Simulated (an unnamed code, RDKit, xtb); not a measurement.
**Isomers of C6H6FN, a sample narrowed down**

A sample of isomers of C6H6FN is drawn. Aim: find which of them has the lowest free energy at 298.15 K, then its properties. The sample is small against all isomers, and the most stable one of this formula need not be in it.

Plan: many cheap relaxations first (GFN2-xTB), then density-functional screening, relaxation at PBE-D3(BJ)/def2-SVP, vibrations (at GFN2-xTB) and a final energy. The numbers are computed, not measured.

## Step 1: Drawing up candidates

Isomers were taken from a list of plausible structures; this is a sample, not all of them. That gives 14 candidates, of which 1 could not be built in three dimensions.

| label | SMILES | spin |
| --- | --- | --- |
| c139 | N#C[C@]1(F)[C@H]2C[C@@H]1C2 | singlet |
| c158 | N#C[C@@H]1C=C[C@@H](F)C1 | singlet |
| c216 | C=C[C@H](F)/C=C\C#N | singlet |
| c241 | N#C[C@@H]1C[C@@]12C[C@@H]2F | singlet |
| c263 | N#CCC#CCCF | singlet |
| c478 | CC#C/C=N/C=C\F | singlet |
| c648 | FCc1cccnc1 | singlet |
| c746 | C=C(F)CC(=C)C#N | singlet |
| c847 | N[C@@]12C=C[C@@]3(F)[C@@H]1[C@@H]23 | singlet |
| c867 | C=C(C#N)/C=C\CF | singlet |
| c894 | C=C1C[C@@H](F)[C@@H]1C#N | singlet |
| c926 | N#CC=C1CC(F)C1 | singlet |
| c955 | N#CC[C@]1(F)C=CC1 | singlet |

Candidates are built by distance geometry, with a force field where one applies, in up to four conformers (letters a to d).

## Step 2: Search with GFN2-xTB

All 25 starts are relaxed the same way. One of them, c216c (taken from a list of plausible isomers, embedded by distance geometry and MMFF94), in full:

The input, start.xyz:

```xyz
14
c216c
C     -0.176842     1.295092    -0.963745
C     -1.280853     0.618940    -0.762038
C     -1.777435    -0.057006     0.520868
C     -0.920445     0.292342     1.735997
C     -0.098325    -0.499718     2.380977
C      0.197048    -1.892320     2.030801
F     -3.052055     0.312066     0.755472
N      0.396220    -2.980269     1.684667
H      0.535511     1.477398    -0.192665
H      0.021437     1.796521    -1.926178
H     -2.006866     0.488421    -1.612814
H     -1.789923    -1.128048     0.314270
H     -1.055509     1.279367     2.120822
H      0.466549    -0.208352     3.263568
```

Command:

```sh
$ xtb start.xyz --gfn 2 --opt
```

Standard output, cut to the lines that bear on the results:

```text
* xtb version 6.7.1
[...]
          :  # basis functions                  38          :
[...]
          :  # electrons                        42          :
[...]
          :  Hamiltonian                  GFN2-xTB          :
[...]
          :  net charge                          0          :
          :  unpaired electrons                  0          :
[...]
   *** convergence criteria satisfied after 12 iterations ***
[...]
   *** GEOMETRY OPTIMIZATION CONVERGED AFTER 57 ITERATIONS ***
[...]
   *** convergence criteria satisfied after 3 iterations ***
[...]
         ::                     SUMMARY                     ::
         :::::::::::::::::::::::::::::::::::::::::::::::::::::
         :: total energy             -23.455061104294 Eh    ::
         :: gradient norm              0.000816434388 Eh/a0 ::
         :: HOMO-LUMO gap              3.742979786088 eV    ::
         ::.................................................::
         :: SCC energy               -23.833801911953 Eh    ::
         :: -> isotropic ES            0.023222368599 Eh    ::
         :: -> anisotropic ES          0.001019302987 Eh    ::
         :: -> anisotropic XC          0.022584675764 Eh    ::
         :: -> dispersion             -0.009726954406 Eh    ::
         :: repulsion energy           0.378740807659 Eh    ::
         :: add. restraining           0.000000000000 Eh    ::
         :: total charge              -0.000000000000 e     ::
         :::::::::::::::::::::::::::::::::::::::::::::::::::::
[...]
        21        2.0000           -0.4306278             -11.7180 (HOMO)
        22                         -0.2930758              -7.9750 (LUMO)
[...]
     #   Z          covCN         q      C6AA      α(0)
     1   6          2.837    -0.086    30.140     8.997
     2   6          2.893    -0.037    28.913     8.816
     3   6          3.668     0.149    18.406     6.151
     4   6          2.909    -0.018    28.453     8.747
     5   6          2.890    -0.034    28.839     8.805
     6   6          1.906     0.118    28.206     8.577
     7   9          0.786    -0.254    11.809     4.059
     8   7          0.911    -0.227    25.961     7.369
     9   1          0.926     0.058     2.218     2.329
    10   1          0.926     0.060     2.204     2.322
    11   1          0.926     0.062     2.177     2.307
    12   1          0.924     0.063     2.162     2.300
    13   1          0.926     0.071     2.071     2.251
    14   1          0.925     0.074     2.047     2.238
[...]
     #   Z sym  total        # sym  WBO       # sym  WBO       # sym  WBO
 ---------------------------------------------------------------------------
     1   6      3.989 --     2      1.984    10      0.973     9      0.973
     2   6      3.985 --     1      1.984     3      0.976    11      0.963
     3   6      3.906 --     4      1.001     2      0.976    12      0.948
                             7      0.922
     4   6      3.985 --     5      1.828     3      1.001    13      0.963
                             8      0.125
     5   6      3.991 --     4      1.828     6      1.118    14      0.941
     6   6      3.950 --     8      2.793     5      1.118
     7   9      1.001 --     3      0.922
     8   7      3.008 --     6      2.793     4      0.125
     9   1      0.997 --     1      0.973
    10   1      0.996 --     1      0.973
    11   1      0.996 --     2      0.963
[...]
molecular dipole:
                 x           y           z       tot (Debye)
 q only:        0.246       0.697       0.212
   full:        0.076       1.010       0.478       2.847
molecular quadrupole (traceless):
[...]
          | TOTAL ENERGY              -23.455061104294 Eh   |
          | GRADIENT NORM               0.000816434388 Eh/α |
          | HOMO-LUMO GAP               3.742979786088 eV   |
           -------------------------------------------------
[...]
```

## Step 3: What the search left

25 of the 25 relaxations converged; 1 ended on a minimum already found. 24 distinct structures remain, the lowest 22 here:

| label | start | SMILES after | spin | energy (kcal/mol) |
| --- | --- | --- | --- | --- |
| c648a | drawn | FCc1cccnc1 | singlet | 0.0 |
| c158b | drawn | N#C[C@@H]1C=C[C@@H](F)C1 | singlet | 25.2 |
| c158a | drawn | N#C[C@@H]1C=C[C@@H](F)C1 | singlet | 25.3 |
| c926a | drawn | N#CC=C1CC(F)C1 | singlet | 35.4 |
| c894a | drawn | C=C1C[C@@H](F)[C@@H]1C#N | singlet | 39.3 |
| c955c | drawn | N#CC[C@]1(F)C=CC1 | singlet | 47.4 |
| c241a | drawn | N#C[C@@H]1C[C@@]12C[C@@H]2F | singlet | 48.3 |
| c955a | drawn | N#CC[C@]1(F)C=CC1 | singlet | 48.4 |
| c955b | drawn | N#CC[C@]1(F)C=CC1 | singlet | 48.6 |
| c746a | drawn | C=C(F)CC(=C)C#N | singlet | 49.7 |
| c746d | drawn | C=C(F)CC(=C)C#N | singlet | 49.8 |
| c746c | drawn | C=C(F)CC(=C)C#N | singlet | 50.3 |
| c867a | drawn | C=C(C#N)/C=C\CF | singlet | 50.6 |
| c746b | drawn | C=C(F)CC(=C)C#N | singlet | 50.8 |
| c867b | drawn | C=C(C#N)/C=C\CF | singlet | 52.9 |
| c263b | drawn | N#CCC#CCCF | singlet | 53.5 |
| c263a | drawn | N#CCC#CCCF | singlet | 53.9 |
| c216c | drawn | C=C[C@H](F)/C=C\C#N | singlet | 54.2 |
| c216a | drawn | C=C[C@H](F)/C=C\C#N | singlet | 54.5 |
| c216d | drawn | C=C[C@H](F)/C=C\C#N | singlet | 56.7 |
| c139a | drawn | N#C[C@]1(F)[C@H]2C[C@@H]1C2 | singlet | 56.9 |
| c847a | drawn | N[C@@]12C=C[C@@]3(F)[C@@H]1[C@@H]23 | singlet | 59.2 |

## Step 4: Second filter: single points

A choice of the minima (the low ones first, few conformers of a pattern, up to a cap) and the lowest that fell apart get a single point at r2SCAN-D4/def2-SVP on the tight-binding geometry, and one at HF/STO-3G for comparison. The lowest singlets are also tried as triplets at the same geometry (label ending in t). The first, c648a:

The input, input.yaml:

```yaml
crystal:
  periodic: [false, false, false]
  atoms:
    - {symbol: C, position_ang: [-1.704111, 1.215820, 0.057872]}
    - {symbol: C, position_ang: [-0.482504, 0.354524, -0.081421]}
    - {symbol: C, position_ang: [0.258048, -0.064770, 1.015779]}
    - {symbol: C, position_ang: [1.374413, -0.858565, 0.805633]}
    - {symbol: C, position_ang: [1.704694, -1.201733, -0.495465]}
    - {symbol: C, position_ang: [-0.056133, -0.051699, -1.344086]}
    - {symbol: F, position_ang: [-1.974795, 1.512967, 1.368345]}
    - {symbol: N, position_ang: [1.004812, -0.806700, -1.546804]}
    - {symbol: H, position_ang: [-1.570583, 2.172225, -0.462686]}
    - {symbol: H, position_ang: [-2.590002, 0.706702, -0.341190]}
    - {symbol: H, position_ang: [-0.037436, 0.227758, 2.012500]}
    - {symbol: H, position_ang: [1.971446, -1.202012, 1.635941]}
    - {symbol: H, position_ang: [2.565269, -1.819270, -0.714272]}
    - {symbol: H, position_ang: [-0.598325, 0.247348, -2.232897]}
basis:
  gaussian:
    orbitals: def2-SVP
hamiltonian:
  xc: {name: r2SCAN}
  dispersion: d4
scf:
  lower_state_search: off
```

Command:

```sh
$ dft run input.yaml --threads 4 --pin off --max-ram 7830MiB --events-out events.jsonl --progress --plain --runs-dir runs
```

Standard output, cut to the lines that bear on the results:

```text
Warning: RAYON_NUM_THREADS=4 ignored (pool sized by the plan → 4); use --threads N
Functional definition: r2SCAN
  name "r2SCAN"
[...]
1616 factors; their error is unknown
[...]
mean field -10512.55384814 eV, -386.3292282541 hartree, gradient 8.8e-6 eV, S^2 0.000000; 0 other end points of the search recorded, 0 dependent functions left out
reference -10512.55385810 eV, -386.3292286204 hartree; 29, 29 occupied and 113, 113 virtual orbitals, 1616 factors
Total energy: -10512.64728615 eV, -386.3326620378 hartree
Checks for a lower state left out: stability, starts, cluster_reference, orbital_swaps, neighbouring_geometries, increment
```

Wall time 1.8 s (4 threads of Arm Neoverse V1, shared host); peak memory 0.19 GiB.

Relative energies in kcal/mol, each column from its lowest structure that stays in one piece:

| label | SMILES | spin | GFN2-xTB | HF/STO-3G | r2SCAN-D4/def2-SVP |
| --- | --- | --- | --- | --- | --- |
| c648a | FCc1cccnc1 | singlet | 0.0 | 0.4 | 0.0 |
| c158b | N#C[C@@H]1C=C[C@@H](F)C1 | singlet | 25.2 | 0.1 | 23.6 |
| c158a | N#C[C@@H]1C=C[C@@H](F)C1 | singlet | 25.3 | 0.0 | 23.8 |
| c926a | N#CC=C1CC(F)C1 | singlet | 35.4 | 16.7 | 37.1 |
| c648at | FCc1cccnc1 | triplet | – | – | 93.9 |
| c158bt | N#C[C@@H]1C=C[C@@H](F)C1 | triplet | – | – | 121.0 |

## Step 5: Third filter: density-functional geometries

3 candidates are relaxed at PBE-D3(BJ)/def2-SVP (chosen among the lowest in one piece, one conformer a pattern). The first, c648a:

input.yaml: that of step 4 with these lines changed.

```diff
@@ -20,5 +20,7 @@
     orbitals: def2-SVP
+relax:
+  f_tol: 0.006
 hamiltonian:
-  xc: {name: r2SCAN}
-  dispersion: d4
+  xc: pbe
+  dispersion: d3bj
 scf:
```

Command:

```sh
$ dft run input.yaml --threads 4 --pin off --max-ram 7830MiB --events-out events.jsonl --progress --plain --runs-dir runs
```

Standard output:

```text
Warning: RAYON_NUM_THREADS=4 ignored (pool sized by the plan → 4); use --threads N
The last accepted step is kept in runs//last_step.txt (removed where the run ends without a failure and the disk answers)
Functional definition: PBE
  name "PBE"
  parameter kappa = 0.804
  parameter beta = 0.06672455060314922
  exchange = pbe_x(kappa = kappa, mu = beta*pi^2/3)
  correlation = pbe_c(beta = beta)
these checks for a lower state are left out or cut short: stability, starts, cluster_reference, orbital_swaps, neighbouring_geometries, increment
1616 factors; their error is unknown
mean field evaluation 1: about -10496.6948 eV, gradient 5.8e1 eV
mean field evaluation 2: about -10491.6259 eV, gradient 7.5e1 eV
mean field evaluation 4: about -10505.9252 eV, gradient 6.8e0 eV
mean field evaluation 8: about -10506.0198 eV, gradient 2.4e-1 eV
mean field evaluation 16: about -10505.9181 eV, gradient 8.8e-4 eV
mean field -10505.91806451 eV, -386.0853677037 hartree, gradient 4.3e-6 eV, S^2 0.000000; 0 other end points of the search recorded, 0 dependent functions left out
the calculation of the forces begins
reference -10505.91809710 eV, -386.0853689014 hartree; 29, 29 occupied and 113, 113 virtual orbitals, 1616 factors
relax step   1: F+E_penalty+E_count = -10506.28161519 eV  Δ(F+E_penalty+E_count) = +0.000e0 eV  max|allowed force component| = 1.102e0 eV/Å  Δτ_max = 0.0000 Å  (20 SCF iters, accepted)
these checks for a lower state are left out or cut short: stability, starts, cluster_reference, orbital_swaps, neighbouring_geometries, increment
1616 factors; their error is unknown
mean field -10506.02615194 eV, -386.0893398436 hartree, gradient 2.6e-6 eV, S^2 0.000000; 0 other end points of the search recorded, 0 dependent functions left out
the calculation of the forces begins
reference -10506.02618478 eV, -386.0893410502 hartree; 29, 29 occupied and 113, 113 virtual orbitals, 1616 factors
relax step   2: F+E_penalty+E_count = -10506.38793629 eV  Δ(F+E_penalty+E_count) = -1.063e-1 eV  max|allowed force component| = 3.803e-1 eV/Å  Δτ_max = 0.0366 Å  (21 SCF iters, accepted)
these checks for a lower state are left out or cut short: stability, starts, cluster_reference, orbital_swaps, neighbouring_geometries, increment
1616 factors; their error is unknown
mean field evaluation 32: about -10506.1419 eV, gradient 1.1e0 eV
mean field -10506.03592740 eV, -386.0896990849 hartree, gradient 2.7e-6 eV, S^2 0.000000; 0 other end points of the search recorded, 0 dependent functions left out
the calculation of the forces begins
reference -10506.03596032 eV, -386.0897002947 hartree; 29, 29 occupied and 113, 113 virtual orbitals, 1616 factors
relax step   3: F+E_penalty+E_count = -10506.39692386 eV  Δ(F+E_penalty+E_count) = -8.988e-3 eV  max|allowed force component| = 6.054e-2 eV/Å  Δτ_max = 0.0143 Å  (22 SCF iters, accepted)
[... 5 lines left out ...]
relax step   4: F+E_penalty+E_count = -10506.39706209 eV  Δ(F+E_penalty+E_count) = -1.382e-4 eV  max|allowed force component| = 1.862e-2 eV/Å  Δτ_max = 0.0019 Å  (23 SCF iters, accepted)
[... 5 lines left out ...]
relax step   5: F+E_penalty+E_count = -10506.39708897 eV  Δ(F+E_penalty+E_count) = -2.688e-5 eV  max|allowed force component| = 7.906e-3 eV/Å  Δτ_max = 0.0015 Å  (23 SCF iters, accepted)
these checks for a lower state are left out or cut short: stability, starts, cluster_reference, orbital_swaps, neighbouring_geometries, increment
1616 factors; their error is unknown
mean field -10506.03610137 eV, -386.0897054783 hartree, gradient 2.7e-6 eV, S^2 0.000000; 0 other end points of the search recorded, 0 dependent functions left out
the calculation of the forces begins
reference -10506.03613428 eV, -386.0897066877 hartree; 29, 29 occupied and 113, 113 virtual orbitals, 1616 factors
relax step   6: F+E_penalty+E_count = -10506.39709763 eV  Δ(F+E_penalty+E_count) = -8.666e-6 eV  max|allowed force component| = 1.168e-3 eV/Å  Δτ_max = 0.0005 Å  (23 SCF iters, accepted)
Total energy: -10506.39713054 eV, -386.1029730557 hartree
Atom 0 at    -1.717739     1.226751     0.073538 Å, force     0.001114    -0.000659    -0.000040 eV/Å
Atom 1 at    -0.492433     0.360843    -0.086167 Å, force    -0.001168     0.000499     0.000040 eV/Å
Atom 2 at     0.254328    -0.061476     1.024606 Å, force     0.000402    -0.000383    -0.000155 eV/Å
Atom 3 at     1.383523    -0.864732     0.812424 Å, force    -0.000088     0.000208     0.000163 eV/Å
Atom 4 at     1.722517    -1.214725    -0.503755 Å, force     0.000025    -0.000110     0.000302 eV/Å
Atom 5 at    -0.058772    -0.051762    -1.363063 Å, force    -0.000549     0.000349     0.000348 eV/Å
Atom 6 at    -1.968829     1.512284     1.403861 Å, force     0.000007     0.000371     0.000025 eV/Å
Atom 7 at     1.017975    -0.818580    -1.577227 Å, force    -0.000456     0.000376    -0.000799 eV/Å
Atom 8 at    -1.586775     2.186688    -0.477261 Å, force    -0.000450    -0.000162     0.000176 eV/Å
Atom 9 at    -2.610605     0.715627    -0.354828 Å, force     0.000328     0.000149    -0.000308 eV/Å
Atom 10 at    -0.057685     0.243089     2.033969 Å, force     0.000079    -0.000251    -0.000084 eV/Å
Atom 11 at     1.994530    -1.215976     1.657559 Å, force    -0.000084     0.000235    -0.000016 eV/Å
Atom 12 at     2.606699    -1.846434    -0.702863 Å, force     0.000438    -0.000375     0.000227 eV/Å
Atom 13 at    -0.621941     0.260999    -2.263544 Å, force     0.000402    -0.000246     0.000122 eV/Å
Dipole moment:    -0.092658     0.075859     0.118917 e Å
Checks for a lower state left out: stability, starts, cluster_reference, orbital_swaps, neighbouring_geometries, increment
```

Run time: 7.8 s. Hardware: 4 threads of Arm Neoverse V1, shared host; peak memory 0.18 GiB.

Energy change by step (eV): 0.0000, -0.1063, -0.1153, -0.1154, -0.1155, -0.1155.

After the run. Bond lengths: C1–C2 1.509 Å, C2–C3 1.404 Å, C3–C4 1.402 Å, C4–C5 1.403 Å, C2–C6 1.410 Å, C1–F7 1.384 Å, C5–N8 1.344 Å, C6–N8 1.339 Å, C1–H9 1.114 Å, C1–H10 1.114 Å, C3–H11 1.100 Å, C4–H12 1.100 Å, C5–H13 1.105 Å, C6–H14 1.107 Å. Some angles: C1–C2–C3 121.4°, C1–C2–C6 120.9°, C3–C2–C6 117.7°, C2–C1–F7 111.6°, C2–C3–C4 118.8°, C3–C4–C5 118.6°, C4–C5–N8 123.3°, C2–C6–N8 124.0°, C5–N8–C6 117.6°, C2–C1–H9 110.3°.

## Step 6: Ranking at PBE-D3(BJ)/def2-SVP

| label | spin | r2SCAN-D4/def2-SVP (kcal/mol) | PBE-D3(BJ)/def2-SVP, relaxed (kcal/mol) | time |
| --- | --- | --- | --- | --- |
| c648a | singlet | 0.0 | 0.0 | 7.8 s |
| c158b | singlet | 23.6 | 22.7 | 14 s |
| c926a | singlet | 37.1 | 34.1 | 19 s |

c648a: Bond lengths: C1–C2 1.509 Å, C2–C3 1.404 Å, C3–C4 1.402 Å, C4–C5 1.403 Å, C2–C6 1.410 Å, C1–F7 1.384 Å, C5–N8 1.344 Å, C6–N8 1.339 Å, C1–H9 1.114 Å, C1–H10 1.114 Å, C3–H11 1.100 Å, C4–H12 1.100 Å, C5–H13 1.105 Å, C6–H14 1.107 Å. Some angles: C1–C2–C3 121.4°, C1–C2–C6 120.9°, C3–C2–C6 117.7°, C2–C1–F7 111.6°, C2–C3–C4 118.8°, C3–C4–C5 118.6°, C4–C5–N8 123.3°, C2–C6–N8 124.0°, C5–N8–C6 117.6°, C2–C1–H9 110.3°.

c158b: Bond lengths: C1–C2 1.470 Å, C2–C3 1.526 Å, C3–C4 1.344 Å, C4–C5 1.507 Å, C2–C6 1.558 Å, C5–C6 1.540 Å, C5–F7 1.394 Å, C1–N8 1.172 Å, C2–H9 1.112 Å, C3–H10 1.100 Å, C4–H11 1.100 Å, C5–H12 1.116 Å, C6–H13 1.105 Å, C6–H14 1.108 Å. Some angles: C1–C2–C3 111.0°, C1–C2–C6 112.8°, C3–C2–C6 102.7°, C2–C1–N8 179.6°, C2–C3–C4 111.5°, C3–C4–C5 111.9°, C4–C5–C6 103.7°, C4–C5–F7 112.3°, C6–C5–F7 110.9°, C2–C6–C5 105.5°.

c926a: Bond lengths: C1–C2 1.426 Å, C2–C3 1.353 Å, C3–C4 1.511 Å, C4–C5 1.551 Å, C3–C6 1.512 Å, C5–C6 1.552 Å, C5–F7 1.376 Å, C1–N8 1.176 Å, C2–H9 1.103 Å, C4–H10 1.108 Å, C4–H11 1.112 Å, C5–H12 1.111 Å, C6–H13 1.108 Å, C6–H14 1.112 Å. Some angles: C1–C2–C3 122.1°, C2–C1–N8 179.8°, C2–C3–C4 133.4°, C2–C3–C6 133.5°, C4–C3–C6 92.5°, C3–C4–C5 86.7°, C4–C5–C6 89.5°, C4–C5–F7 116.4°, C6–C5–F7 116.2°, C3–C6–C5 86.7°.

## Step 7: Are they minima? Harmonic frequencies

The lowest few in one piece go on as finalists. In this search the thermal terms come from GFN2-xTB at its own nearest minimum. The first, c648a:

The input, start.xyz:

```xyz
14
c648a
C     -1.717739     1.226751     0.073538
C     -0.492433     0.360843    -0.086167
C      0.254328    -0.061476     1.024606
C      1.383523    -0.864732     0.812424
C      1.722517    -1.214725    -0.503755
C     -0.058772    -0.051762    -1.363063
F     -1.968829     1.512284     1.403861
N      1.017975    -0.818580    -1.577227
H     -1.586775     2.186688    -0.477261
H     -2.610605     0.715627    -0.354828
H     -0.057685     0.243089     2.033969
H      1.994530    -1.215976     1.657559
H      2.606699    -1.846434    -0.702863
H     -0.621941     0.260999    -2.263544
```

Command:

```sh
$ xtb start.xyz --gfn 2 --ohess tight
```

Standard output, cut to the lines that bear on the results:

```text
* xtb version 6.7.1
[...]
          :  # basis functions                  38          :
[...]
          :  # electrons                        42          :
[...]
          :  Hamiltonian                  GFN2-xTB          :
[...]
          :  net charge                          0          :
          :  unpaired electrons                  0          :
[...]
   *** convergence criteria satisfied after 11 iterations ***
[...]
   *** GEOMETRY OPTIMIZATION CONVERGED AFTER 6 ITERATIONS ***
[...]
   *** convergence criteria satisfied after 3 iterations ***
[...]
         ::                     SUMMARY                     ::
         :::::::::::::::::::::::::::::::::::::::::::::::::::::
         :: total energy             -23.541459582465 Eh    ::
         :: gradient norm              0.000102534319 Eh/a0 ::
         :: HOMO-LUMO gap              3.265972607934 eV    ::
         ::.................................................::
         :: SCC energy               -23.864410563521 Eh    ::
         :: -> isotropic ES            0.020383036833 Eh    ::
         :: -> anisotropic ES          0.001010613480 Eh    ::
         :: -> anisotropic XC          0.011806950469 Eh    ::
         :: -> dispersion             -0.010023696220 Eh    ::
         :: repulsion energy           0.322950981056 Eh    ::
         :: add. restraining           0.000000000000 Eh    ::
         :: total charge              -0.000000000000 e     ::
         :::::::::::::::::::::::::::::::::::::::::::::::::::::
[...]
        21        2.0000           -0.3767856             -10.2529 (HOMO)
        22                         -0.2567633              -6.9869 (LUMO)
[...]
molecular dipole:
                 x           y           z       tot (Debye)
 q only:        0.124      -0.104      -0.234
   full:       -0.025       0.021       0.003       0.082
molecular quadrupole (traceless):
[...]
          | TOTAL ENERGY              -23.541459582465 Eh   |
          | TOTAL ENTHALPY            -23.428579479244 Eh   |
          | TOTAL FREE ENERGY         -23.467781178655 Eh   |
          | GRADIENT NORM               0.000102571035 Eh/α |
[...]
```

## Step 8: Thermal terms of the finalists

As xtb prints them, at 298.15 K, with its own treatment of low modes:

| label | SMILES | spin | lowest mode (cm⁻¹) | zero-point (kcal/mol) | G − E (kcal/mol) |
| --- | --- | --- | --- | --- | --- |
| c648a | FCc1cccnc1 | singlet | 28 | 65.9 | 46.2 |
| c158b | N#C[C@@H]1C=C[C@@H](F)C1 | singlet | 43 | 65.8 | 45.9 |
| c926a | N#CC=C1CC(F)C1 | singlet | 58 | 65.1 | 44.7 |

[end of part 1 of 2]
